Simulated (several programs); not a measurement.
## Many methods on one cell: CSnHCl (chair-type functionalised monolayer)

CSnHCl as a chair-type functionalised monolayer, relaxed with r2SCAN in the unnamed code, was computed with several methods. In-plane lattice: a = 3.617 Å, b = 3.617 Å, γ = 120.0°; thickness between the outer nuclei 4.04 Å. C has 1 H at 1.10 Å and 3 Sn at 2.18 Å; Sn has 3 C at 2.18 Å and 1 Cl at 2.30 Å; H has 1 C at 1.10 Å; Cl has 1 Sn at 2.30 Å. All values are calculated for a non-magnetic cell, which may be hypothetical.

```xyz
4
Lattice="3.6172 0.0000 0.0000 -1.8086 3.1326 0.0000 0.0000 0.0000 31.8789" Properties=species:S:1:pos:R:3 pbc="T T F"
C     0.0000    2.0884   10.3021
Sn    1.8086    1.0442    9.6679
H     0.0000    2.0884   11.4008
Cl    1.8086    1.0442    7.3656
```
The sheet repeats along a and b alone.

Gaps and times are for a single point on this cell. Times are rough, from shared hosts (Arm Neoverse V1; Arm Neoverse V2), and each method has its own mesh and cell size. PM6 (MOPAC), PM7 (MOPAC), GFN1-xTB (tblite), GFN2-xTB (tblite) treat a cluster of cells at its zone centre, which samples few k points: where these miss a band edge, the gap comes out too large for that reason alone. Gaps from k meshes are read at a limited set of points (mesh, symmetry points, PBE's band edges), so each method's own least gap may be somewhat smaller. xTB and the PM methods were fitted mostly to molecules, and can miss a solid's gap by electronvolts. Minimal bases can be far off for gaps. Times of the plane-wave rungs are withheld (a dash), since they come from other jobs, hosts and meshes; the meshes of hybrids and Hartree-Fock don't converge their gaps to the digits shown. GLLB-SC's gap includes the derivative discontinuity. d marks a direct gap, i an indirect one (no mark: not told apart).

```
                          method              kind  gap (eV)  atoms computed  processor time
                     PM7 (MOPAC)    semi-empirical      8.94         cluster               –
                     PM6 (MOPAC)    semi-empirical      8.75         cluster               –
               GFN1-xTB (tblite)     tight binding      1.79         cluster               –
               GFN2-xTB (tblite)     tight binding      1.13         cluster               –
light PBE (260 eV, its own mesh)  light plane-wave    1.73 d               4           4.5 s
          PBE/single zeta (GPAW)       small basis    1.80 d               4               –
                             PBE         semilocal    1.77 d               4               –
                             LDA         semilocal    1.70 d               4               –
                          r2SCAN         semilocal    2.11 d               4               –
                  GLLB-SC (GPAW)   model potential      3.19               4               –
                         PBE+SOC         semilocal    1.74 d               4               –
                           HSE06            hybrid    2.72 d               4               –
                            PBE0            hybrid    3.40 d               4               –
                         r2SCANh            hybrid    2.70 d               4               –
                    Hartree-Fock    exact exchange    6.96 d               4               –
                       HSE06+SOC            hybrid    2.68 d               4               –
```

Against HSE06 (2.72 eV) the nearest gap at the points sampled is that of r2SCANh (-0.02 eV) and the farthest that of PM7 (MOPAC) (+6.23 eV). HSE06 is only a yardstick of convenience, and nearness to it can be luck.

Only the rows marked +SOC include spin-orbit coupling.
